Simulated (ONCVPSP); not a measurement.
**Pseudopotential generation for At: ONCV, PBE**

Aim: build the potential from the settings below, then test how well it stands in for the atom: other configurations, scattering, ghost states and the plane-wave cutoff that it needs.

Method: ONCVPSP 4.0.1.1 (patched build), PBE, scalar-relativistic.

**1. The design**

Typed settings, in words:

| Property | Result |
| --- | --- |
| element | astatine (At, Z = 85) |
| type | optimised norm-conserving Vanderbilt (ONCV) |
| frozen core | [Kr] 4d10 4f14 |
| valence charge | 25 |
| reference configuration | 5s2 5p6 5d10 6s2 6p5 |
| partial waves | 5s+6s: rc 1.45 bohr, ncon 4, nbas 8, qcut 6.4 1/bohr, 2 projectors; 5p+6p: rc 1.40 bohr, ncon 4, nbas 7, qcut 9.8 1/bohr, 3 projectors, debl 0.4 Ha; 5d: rc 1.15 bohr, ncon 3, nbas 6, qcut 8.9 1/bohr, 2 projectors, debl 2.7 Ha |
| local potential | polynomial inside 0.75 bohr (lpopt 5, dvloc0 0 Ha) |
| core correction | not asked for |

An earlier all-electron run gives the scale for the radii.

All-electron outer shells of the reference configuration (PBE, scalar-relativistic, ld1.x):

```csv
shell,level (eV),outermost node (bohr),outermost maximum (bohr)
4d,-488.69,0.18,0.37
4f,-194.49,–,0.33
5s,-186.52,0.43,0.74
5p,-116.83,0.46,0.82
5d,-39.62,0.49,0.97
6s,-19.37,0.93,1.70
6p,-6.67,1.07,2.19
```

**2. Generation**

At.dat

```
# ATOM AND REFERENCE CONFIGURATION
# atsym  z   nc   nv     iexc    psfile
  At 85.00   10    5        4      upf
#
#   n    l    f
    1    0    2.00
    2    0    2.00
    2    1    6.00
    3    0    2.00
    3    1    6.00
    3    2   10.00
    4    0    2.00
    4    1    6.00
    4    2   10.00
    4    3   14.00
    5    0    2.00
    5    1    6.00
    5    2   10.00
    6    0    2.00
    6    1    5.00
#
# PSEUDOPOTENTIAL AND OPTIMIZATION
# lmax
    2
#
#   l,   rc,      ep,       ncon, nbas, qcut
    0    1.45    0.00    4    8    6.40
    1    1.40    0.00    4    7    9.80
    2    1.15    0.00    3    6    8.90
#
# LOCAL POTENTIAL
# lloc, lpopt,  rc(5),   dvloc0
    4    5    0.75    0.00
#
# VANDERBILT-KLEINMAN-BYLANDER PROJECTORs
# l, nproj, debl
    0    2    2.10
    1    3    0.40
    2    2    2.70
#
# MODEL CORE CHARGE
# icmod, fcfact, rcfact
    0    0.00    0.00
#
# LOG DERIVATIVE ANALYSIS
# epsh1, epsh2, depsh
   -8.00    5.00    0.04
#
# OUTPUT GRID
# rlmax, drl
    6.00    0.01
#
# TEST CONFIGURATIONS
# ncnf
    4
# nvcnf
#   n    l    f
    5
    5    0    2.00
    5    1    6.00
    5    2   10.00
    6    0    2.00
    6    1    4.00
#
    5
    5    0    2.00
    5    1    6.00
    5    2   10.00
    6    0    2.00
    6    1    3.00
#
    5
    5    0    2.00
    5    1    6.00
    5    2   10.00
    6    0    2.00
    6    1    2.00
#
    5
    5    0    2.00
    5    1    6.00
    5    2   10.00
    6    0    2.00
    6    1    4.50
#
```

Run with:

```
$ oncvpsp.x < At.dat > At.out
```

Output in At.out (without the consistency checks and plot data):

```text
ONCVPSP  (Optimized Norm-Conservinng Vanderbilt PSeudopotential)
scalar-relativistic version 4.0.1.1, modified

#   n    l    f        energy (Ha)
    1    0    2.00    -3.5259078E+03
    2    0    2.00    -6.3919968E+02
    2    1    6.00    -5.4342919E+02
    3    0    2.00    -1.5595694E+02
    3    1    6.00    -1.2879705E+02
    3    2   10.00    -1.0241923E+02
    4    0    2.00    -3.6733021E+01
    4    1    6.00    -2.7841904E+01
    4    2   10.00    -1.7958940E+01
    4    3   14.00    -7.1474261E+00
    5    0    2.00    -6.8546712E+00
    5    1    6.00    -4.2933708E+00
    5    2   10.00    -1.4561450E+00
    6    0    2.00    -7.1198927E-01
    6    1    5.00    -2.4501323E-01

Reference configufation results
  iterations    24
  all-electron total energy (Ha)   -2.28679255D+04

Begin loop to  construct optimized pseudo wave functions
and semi-local pseudopoentials for all angular momenta

Calculating optimized projector #   1

 for l=   0

    Fraction of norm inside rc  0.987080
    Optimizing pswf for qcut=   6.39 a_B^-1,  ecut=  20.41 Ha
    Residual kinetic energy error=  3.51D-04 Ha

    Energy error per electron        Cutoff
         Ha          eV             Ha
         0.01000     0.27211        9.44
         0.00100     0.02721       12.53
         0.00010     0.00272       67.98
         0.00001     0.00027       89.49

Calculating optimized projector #   2

 for l=   0

    Fraction of norm inside rc  0.203671
    Optimizing pswf for qcut=   6.39 a_B^-1,  ecut=  20.41 Ha
    Residual kinetic energy error=  2.20D-03 Ha

    Energy error per electron        Cutoff
         Ha          eV             Ha
         0.01000     0.27211        9.90
         0.00100     0.02721       32.83
         0.00010     0.00272      102.08
         0.00001     0.00027      118.25

   Wellstate for l =  1  n =  7
     eigenvalue =   0.1550
     asymptotic potential =   0.6550
     half-point radius =  9.9081

Calculating optimized projector #   1

 for l=   1

    Fraction of norm inside rc  0.943707
    Optimizing pswf for qcut=   9.79 a_B^-1,  ecut=  47.88 Ha
    Residual kinetic energy error=  2.64D-06 Ha

    Energy error per electron        Cutoff
         Ha          eV             Ha
         0.01000     0.27211       16.47
         0.00100     0.02721       31.94
         0.00010     0.00272       39.36
         0.00001     0.00027       44.56

Calculating optimized projector #   2

 for l=   1

    Fraction of norm inside rc  0.060999
    Optimizing pswf for qcut=   9.79 a_B^-1,  ecut=  47.88 Ha
    Residual kinetic energy error=  7.02D-06 Ha

    Energy error per electron        Cutoff
         Ha          eV             Ha
         0.01000     0.27211       14.10
         0.00100     0.02721       29.71
         0.00010     0.00272       39.92
         0.00001     0.00027       47.19

Calculating optimized projector #   3

 for l=   1

    Fraction of norm inside rc  0.016404
    Optimizing pswf for qcut=   9.79 a_B^-1,  ecut=  47.88 Ha
    Residual kinetic energy error=  2.07D-06 Ha

    Energy error per electron        Cutoff
         Ha          eV             Ha
         0.01000     0.27211       11.54
         0.00100     0.02721       16.90
         0.00010     0.00272       35.74
         0.00001     0.00027       43.46

   Wellstate for l =  2  n =  7
     eigenvalue =   1.2439
     asymptotic potential =   1.7439
     half-point radius =  4.5138

Calculating optimized projector #   1

 for l=   2

    Fraction of norm inside rc  0.580204
    Optimizing pswf for qcut=   8.90 a_B^-1,  ecut=  39.65 Ha
    Residual kinetic energy error=  6.79D-05 Ha

    Energy error per electron        Cutoff
         Ha          eV             Ha
         0.01000     0.27211       23.85
         0.00100     0.02721       29.08
         0.00010     0.00272       34.95
         0.00001     0.00027      110.54

Calculating optimized projector #   2

 for l=   2

    Fraction of norm inside rc  0.040365
    Optimizing pswf for qcut=   8.90 a_B^-1,  ecut=  39.65 Ha
    Residual kinetic energy error=  1.14D-05 Ha

    Energy error per electron        Cutoff
         Ha          eV             Ha
         0.01000     0.27211       19.84
         0.00100     0.02721       25.92
         0.00010     0.00272       30.99
         0.00001     0.00027       42.59

Construct Vanderbilt / Kleinmman-Bylander projectors

B matrix Hermiticity error, ll=   0
   1   2    2.0120E-03

  Orthonormal projector coefficients  3.1071E+01  4.5393E+00

B matrix Hermiticity error, ll=   1
   1   2    8.4351E-04
   1   3   -4.7205E-04
   2   3    1.4465E-05

  Orthonormal projector coefficients  8.8081E+01  1.7741E+01  2.3739E+00

B matrix Hermiticity error, ll=   2
   1   2   -4.1161E-04

  Orthonormal projector coefficients  1.6558E+01  1.8083E+00

Pseudoatom total energy -264.562914

Diagnostic tests using Vanderbilt-Kleinman-Bylander pseudopotentials
  1 or more projectors used as specified by nproj input data

   l    rcore       rmatch      e in        delta e   norm test  slope test

   0   1.4553219   1.4995086  -6.8546712  -0.0000492   0.9992826   0.9992303
   0   1.4553219   1.4995086  -0.7119893   0.0000061   1.0000598   1.0000330

   1   1.4040131   1.4466420  -4.2933708   0.0000036   1.0003333   1.0003323
   1   1.4040131   1.4466420  -0.2450132   0.0000174   1.0000906   1.0000750
   1   1.4040131   1.4466420   0.1549868   0.0000705   1.0005003   1.0005003

   2   1.1524917   1.1874838  -1.4561450   0.0000362   1.0002240   1.0003141
   2   1.1524917   1.1874838   1.2438550   0.0000684   1.0006452   1.0006452

 Testing for bound ghosts
   n   l    E NL Schr. Eq   E Basis Diag.   E Cutoff

   1   0       -6.854720       -6.854719    125.65
       0                       -6.308544    125.65  WARNING - GHOST(-)
   2   0       -0.711983       -0.702142    125.65

   2   1       -4.293367       -4.293366    154.70
   3   1       -0.244996       -0.171805    154.70

   3   2       -1.456109       -1.454519    138.44

 Testing for highly-localized positive-energy ghosts
       l    <radius>/rc     E Basis Diag.   E Cutoff

       1        0.419070       20.293295    154.70  WARNING - GHOST(+)

       1        0.990422      116.517205    154.70  WARNING - GHOST(+)

Test configuration 0

   n   l     f        eae           eps        diff
   1   0  2.0000-3525.90782463
   2   0  2.0000 -639.19967715
   2   1  6.0000 -543.42919393
   3   0  2.0000 -155.95694327
   3   1  6.0000 -128.79705106
   3   2 10.0000 -102.41922973
   4   0  2.0000  -36.73302083
   4   1  6.0000  -27.84190442
   4   2 10.0000  -17.95893962
   4   3 14.0000   -7.14742611
   5   0  2.0000   -6.85467115   -6.85472039   -4.92D-05
   5   1  6.0000   -4.29337083   -4.29336719    3.65D-06
   5   2 10.0000   -1.45614503   -1.45610880    3.62D-05
   6   0  2.0000   -0.71198927   -0.71198315    6.12D-06
   6   1  5.0000   -0.24501323   -0.24499581    1.74D-05

    Total energies and differences
      AE_ref= -2.28679255D+04  AE_tst= -2.28679255D+04  dif=  0.00D+00
      PS_ref= -2.64562914D+02  PS_tst= -2.64562914D+02  dif=  3.41D-13
      PSP excitation error= -3.41D-13

Test configuration 1

   n   l     f        eae           eps        diff
   1   0  2.0000-3526.24160314
   2   0  2.0000 -639.53243997
   2   1  6.0000 -543.76203801
   3   0  2.0000 -156.28927507
   3   1  6.0000 -129.12938795
   3   2 10.0000 -102.75155250
   4   0  2.0000  -37.06503413
   4   1  6.0000  -28.17387823
   4   2 10.0000  -18.29086013
   4   3 14.0000   -7.47928681
   5   0  2.0000   -7.18556104   -7.18587145   -3.10D-04
   5   1  6.0000   -4.62401793   -4.62408495   -6.70D-05
   5   2 10.0000   -1.78542572   -1.78539131    3.44D-05
   6   0  2.0000   -1.02410214   -1.02410505   -2.90D-06
   6   1  4.0000   -0.53167626   -0.53165413    2.21D-05

    Total energies and differences
      AE_ref= -2.28679255D+04  AE_tst= -2.28675402D+04  dif=  3.85D-01
      PS_ref= -2.64562914D+02  PS_tst= -2.64177441D+02  dif=  3.85D-01
      PSP excitation error= -1.69D-04

Test configuration 2

   n   l     f        eae           eps        diff
   1   0  2.0000-3526.62044434
   2   0  2.0000 -639.90940114
   2   1  6.0000 -544.13914219
   3   0  2.0000 -156.66541261
   3   1  6.0000 -129.50553268
   3   2 10.0000 -103.12767897
   4   0  2.0000  -37.44053112
   4   1  6.0000  -28.54929243
   4   2 10.0000  -18.66616850
   4   3 14.0000   -7.85447894
   5   0  2.0000   -7.55881277   -7.55970604   -8.93D-04
   5   1  6.0000   -4.99670700   -4.99692937   -2.22D-04
   5   2 10.0000   -2.15545768   -2.15542323    3.44D-05
   6   0  2.0000   -1.36852971   -1.36856753   -3.78D-05
   6   1  3.0000   -0.84792183   -0.84789979    2.20D-05

    Total energies and differences
      AE_ref= -2.28679255D+04  AE_tst= -2.28668529D+04  dif=  1.07D+00
      PS_ref= -2.64562914D+02  PS_tst= -2.63489802D+02  dif=  1.07D+00
      PSP excitation error= -4.93D-04

Test configuration 3

   n   l     f        eae           eps        diff
   1   0  2.0000-3527.03698057
   2   0  2.0000 -640.32310188
   2   1  6.0000 -544.55305339
   3   0  2.0000 -157.07784334
   3   1  6.0000 -129.91797240
   3   2 10.0000 -103.54009837
   4   0  2.0000  -37.85194815
   4   1  6.0000  -28.96057619
   4   2 10.0000  -19.07728653
   4   3 14.0000   -8.26541695
   5   0  2.0000   -7.96669666   -7.96854811   -1.85D-03
   5   1  6.0000   -5.40363414   -5.40411228   -4.78D-04
   5   2 10.0000   -2.55825680   -2.55822008    3.67D-05
   6   0  2.0000   -1.73768693   -1.73779468   -1.08D-04
   6   1  2.0000   -1.18711468   -1.18710128    1.34D-05

    Total energies and differences
      AE_ref= -2.28679255D+04  AE_tst= -2.28658376D+04  dif=  2.09D+00
      PS_ref= -2.64562914D+02  PS_tst= -2.62474014D+02  dif=  2.09D+00
      PSP excitation error= -9.95D-04

Test configuration 4

   n   l     f        eae           eps        diff
   1   0  2.0000-3526.06842464
   2   0  2.0000 -639.35987062
   2   1  6.0000 -543.58942070
   3   0  2.0000 -156.11696640
   3   1  6.0000 -128.95707647
   3   2 10.0000 -102.57924873
   4   0  2.0000  -36.89292133
   4   1  6.0000  -28.00179007
   4   2 10.0000  -18.11880464
   4   3 14.0000   -7.30726772
   5   0  2.0000   -7.01413803   -7.01428170   -1.44D-04
   5   1  6.0000   -4.45275142   -4.45277362   -2.22D-05
   5   2 10.0000   -1.61499115   -1.61495597    3.52D-05
   6   0  2.0000   -0.86333864   -0.86333435    4.29D-06
   6   1  4.5000   -0.38407170   -0.38405151    2.02D-05

    Total energies and differences
      AE_ref= -2.28679255D+04  AE_tst= -2.28677687D+04  dif=  1.57D-01
      PS_ref= -2.64562914D+02  PS_tst= -2.64406041D+02  dif=  1.57D-01
      PSP excitation error= -6.62D-05
```

Wall time 6.4 s (1 thread of Neoverse-N1, shared host).

Partial waves on a coarse radial grid (AE all-electron, PS pseudo):

```
r (bohr)    5s AE   5s PS    5d AE   5d PS
   0.072   0.0072  0.2196   0.3426  0.0022
   0.145   0.4496  0.4293   0.2024  0.0171
   0.217  -0.3806  0.6141  -0.2901  0.0546
   0.290  -0.7805  0.7745  -0.5531  0.1223
   0.362  -0.5027  0.9052  -0.4973  0.2190
   0.435   0.0819  1.0096  -0.2425  0.3431
   0.507   0.6445  1.0842   0.0777  0.4822
   0.580   1.0582  1.1297   0.3908  0.6283
   0.652   1.2868  1.1441   0.6484  0.7652
   0.725   1.3656  1.1292   0.8444  0.8856
   0.798   1.3341  1.0876   0.9756  0.9796
   0.870   1.2353  1.0248   1.0494  1.0413
   0.942   1.1015  0.9453   1.0785  1.0709
   1.015   0.9533  0.8522   1.0731  1.0697
   1.088   0.8073  0.7512   1.0424  1.0417
   1.160   0.6741  0.6483   0.9951  0.9949
   1.232   0.5557  0.5468   0.9371  0.9369
   1.305   0.4521  0.4504   0.8723  0.8721
   1.378   0.3646  0.3647   0.8049  0.8047
   1.450   0.2929  0.2931   0.7385  0.7383
   1.522   0.2340  0.2341   0.6738  0.6737
   1.595   0.1854  0.1855   0.6112  0.6111
   1.668   0.1463  0.1464   0.5523  0.5522
   1.740   0.1154  0.1155   0.4982  0.4981
   1.812   0.0908  0.0908   0.4483  0.4482
   1.885   0.0710  0.0710   0.4018  0.4018
```

**3. Transferability, from the output's test configurations**

The tests as a table, with energies relative to 5s2 5p6 5d10 6s2 6p5.

| valence configuration | charge | ΔE all-electron (eV) | error AE − PS (meV) |
| --- | --- | --- | --- |
| 5s2 5p6 5d10 6s2 6p4 | +1 | 10.485 | -4.6 |
| 5s2 5p6 5d10 6s2 6p3 | +2 | 29.187 | -13 |
| 5s2 5p6 5d10 6s2 6p2 | +3 | 56.815 | -27 |
| 5s2 5p6 5d10 6s2 6p4.5 | +0.5 | 4.267 | -1.8 |

**4. Does it scatter like the atom?**

Taken from the files of the generation run. The phase is arctan(r·R′/R) of the radial function R, unwrapped, with energies in Ha. A pole is an energy at which the radial function vanishes at the test radius. The pseudo phase is shifted by a multiple of π to meet the all-electron one at the reference energy. Levels narrower than the energy grid can be missing from the poles. The last column is the largest difference on the grid between −0.5 and +0.5 Ha.

```tsv
channel	radius (bohr)	reference (Ha)	poles AE	poles PS	window around the reference with phases within 0.05 rad (Ha)	largest difference near zero (rad)
s	1.47	-0.71	-6.62	-6.62, -6.28	above -6.3	0.000
p	1.42	-0.25	-3.60	-3.60	the whole range	0.000
d	1.17	-1.46	2.65	2.65	the whole range	0.000
```

Phases (rad) along the scan:

```csv
E (Ha),s AE,s PS,p AE,p PS
-7.96,1.177,4.316,1.264,1.264
-7.24,0.240,3.366,1.213,1.213
-6.52,-1.611,1.529,1.121,1.121
-5.80,-1.746,-1.743,0.891,0.891
-5.08,-1.812,-1.810,-0.145,-0.145
-4.36,-1.870,-1.869,-1.300,-1.300
-3.64,-1.939,-1.938,-1.562,-1.562
-2.92,-2.036,-2.035,-1.675,-1.675
-2.20,-2.193,-2.193,-1.754,-1.754
-1.48,-2.490,-2.490,-1.828,-1.828
-0.76,-3.072,-3.072,-1.916,-1.916
-0.04,-3.762,-3.762,-2.041,-2.041
0.68,-4.163,-4.163,-2.253,-2.253
1.40,-4.364,-4.364,-2.672,-2.672
2.12,-4.478,-4.479,-3.381,-3.381
2.84,-4.552,-4.552,-3.954,-3.954
3.56,-4.604,-4.605,-4.242,-4.242
4.28,-4.643,-4.645,-4.393,-4.393
5.00,-4.676,-4.679,-4.484,-4.484
```

**5. Plane-wave cutoff and ghosts**

Read off the output, the cutoffs (Ha) at which the residual kinetic energy of the hardest occupied pseudo-wave falls to 1 and 0.1 mHa per electron: 33 Ha and 102 Ha.

The program's own ghost test: GHOST(-) flagged for s at -171.7 eV; GHOST(+) flagged for p at 552.2 eV, p at 3170.6 eV.

Cutoff (Ha) at which the first wave of each channel reaches a given error (Ha per electron):

```csv
error,s,p,d
1.0e-02,9.4,16.5,23.9
3.2e-03,11.0,23.9,26.5
1.0e-03,12.5,31.9,29.1
3.2e-04,21.2,36.2,31.4
1.0e-04,68.0,39.4,34.9
3.2e-05,81.7,42.0,90.8
1.0e-05,89.5,44.6,110.5
```

**6. Outcome**

| quantity | value |
| --- | --- |
| cutoffs for 1 and 0.1 mHa per electron, occupied waves | 33 Ha and 102 Ha |
| bound ghosts | s at -171.66 eV |
| GHOST(+) flags | p at 552 eV, p at 3171 eV |
| largest test error (AE − PS) | -27 meV, for 5s2 5p6 5d10 6s2 6p2 |
| largest phase difference near zero energy, channels read | 0.000 rad |

What this shows: A bound ghost (s) makes it unfit for use: electrons can fall into a state that the atom doesn't have. By total energies transferability is fair: the largest error is 27 meV on 56.8 eV, for 5s2 5p6 5d10 6s2 6p2. That test lies far up in energy; among those under 40 eV, nearer to bonding, the largest error is 13 meV. By its cutoff, 33 Ha for the looser tolerance, it is of middling hardness. The tighter tolerance needs 102 Ha, and converged work needs a cutoff nearer that. Near zero energy the phases of the channels with partial waves agree within 0.001 rad. The pseudo curves have a pole with no partner nearby in the atom's: s at -6.28 Ha. The program also flags highly localised states, GHOST(+) (p). These are tests on the free atom; a crystal test is still owed.
